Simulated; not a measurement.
# AlH8NOSi: vertical energies of changing the electron count, by script

The task is vertical energies of changing the electron count, for AlH8NOSi.

All numbers are computed with the Python package of the program. Level of theory: Hartree-Fock/def2-TZVPP.

### Step 1. The structure

Bond lengths: N1–Al2 1.912 Å, Al2–O3 1.841 Å, O3–Si4 1.720 Å, N1–H5 1.044 Å, N1–H6 1.044 Å, N1–H7 1.044 Å, Al2–H8 1.596 Å, Al2–H9 1.599 Å, Si4–H10 1.472 Å, Si4–H11 1.472 Å, Si4–H12 1.470 Å. Angles (14 of 19 angles, heavy atoms first): N1–Al2–O3 109.8°, Al2–O3–Si4 106.3°, N1–Al2–H8 109.1°, N1–Al2–H9 109.7°, O3–Al2–H8 109.1°, O3–Al2–H9 110.5°, Al2–N1–H5 109.9°, Al2–N1–H6 109.9°, Al2–N1–H7 109.9°, O3–Si4–H10 110.4°, O3–Si4–H11 110.4°, O3–Si4–H12 109.0°, H8–Al2–H9 108.7°, H5–N1–H6 109.1°.

The script reads alh8nosi.xyz:

```xyz
12

N    -1.56080   -0.82000   -0.07070
Al   -0.74500    0.88850    0.19370
O     0.82400    0.68960    1.13550
Si    1.95000   -0.02820    0.05180
H    -2.60050   -0.72290   -0.05830
H    -1.27030   -1.47450    0.68950
H    -1.26630   -1.21510   -0.99160
H    -1.73940    1.81970    1.02590
H    -0.46520    1.57560   -1.22240
H     1.46880   -1.34780   -0.38860
H     2.17220    0.84610   -1.11140
H     3.23270   -0.21090    0.74660
```

### Step 2. The code

Input file alh8nosi.py:

```python
'''Vertical ionisation energy of AlH8NOSi.'''

import dft as az


def single_point(molecule, charge=0, unpaired=0):
    calc = (
        molecule.calculation()
        .basis(gaussian='def2-TZVPP')
        .functional('HF')
    )
    if charge:
        calc = calc.charge(charge)
    if unpaired:
        calc = calc.spin('collinear', total=unpaired)
    return calc.run(threads=1).report['free_energy_ev']

system = az.Crystal.molecule_from_extxyz('alh8nosi.xyz')

# delta-SCF style differences, no relaxation
parent = single_point(system, 0, 0)
cation = single_point(system, 1, 1)
print(f'E(N)   = {parent:.5f} eV')
print(f'E(N-1) = {cation:.5f} eV  (1 unpaired)')
print(f'vertical ionisation energy {cation - parent:.3f} eV')
```

### Step 3. The calls as engine input

The package turns the script's settings into the engine's input (first run):

```yaml
crystal:
  periodic: [false, false, false]
  atoms:
    - { symbol: "N", position_ang: [-1.5608, -0.82, -0.0707] }
    - { symbol: Al, position_ang: [-0.745, 0.8885, 0.1937] }
    - { symbol: O, position_ang: [0.824, 0.6896, 1.1355] }
    - { symbol: Si, position_ang: [1.95, -0.0282, 0.0518] }
    - { symbol: H, position_ang: [-2.6005, -0.7229, -0.0583] }
    - { symbol: H, position_ang: [-1.2703, -1.4745, 0.6895] }
    - { symbol: H, position_ang: [-1.2663, -1.2151, -0.9916] }
    - { symbol: H, position_ang: [-1.7394, 1.8197, 1.0259] }
    - { symbol: H, position_ang: [-0.4652, 1.5756, -1.2224] }
    - { symbol: H, position_ang: [1.4688, -1.3478, -0.3886] }
    - { symbol: H, position_ang: [2.1722, 0.8461, -1.1114] }
    - { symbol: H, position_ang: [3.2327, -0.2109, 0.7466] }
basis:
  gaussian:
    orbitals: def2-TZVPP
hamiltonian:
  xc: hf
```

### Step 4. Launch

Run with:

```
python alh8nosi.py
```

What it wrote:

```text
E(N)   = -18095.31860 eV
E(N-1) = -18086.72551 eV  (1 unpaired)
vertical ionisation energy 8.593 eV
```

It took 1.9 min on 1 thread of Arm Neoverse V1, shared host; peak memory 1.1 GiB.

### Step 5. What changed from run to run

The engine's inputs for the other runs:

Run 2, against run 1:

```diff
@@ -20,0 +21,4 @@
+magnetization:
+  spin_polarized: true
+  initial_magnetization: 1.0
+total_charge: 1.0
```

### Step 6. What each run gave

The 2 runs, in the order started:

| run | system | unpaired or total moment | energy (eV) | <S²> | SCF cycles | CPU time (s) |
| --- | --- | --- | --- | --- | --- | --- |
| 1 | AlH8NOSi | not set | -18095.3186 | 0.00 | 11 | 4.5 |
| 2 | AlH8NOSi, charge +1 | 1 | -18086.7255 | 0.76 | 223 | 110 |

Totals carry meaning only in balanced differences at one level of theory.

### Step 7. What came out

| quantity | value |
| --- | --- |
| vertical ionisation energy | 8.593 eV |
| runs compared | 2 |

**Reading.** The ionisation energy is a difference of two total energies at the neutral geometry. At this unrelaxed geometry removing an electron costs 8.59 eV. What to keep in mind:
- The geometry is a force-field or estimated start, not a minimum of this method, and the basis set is short of its limit. All parts are taken at fixed geometry, without zero-point energy. At an unrelaxed start these energies can be a whole eV from those at the minimum, and a small affinity can change sign.
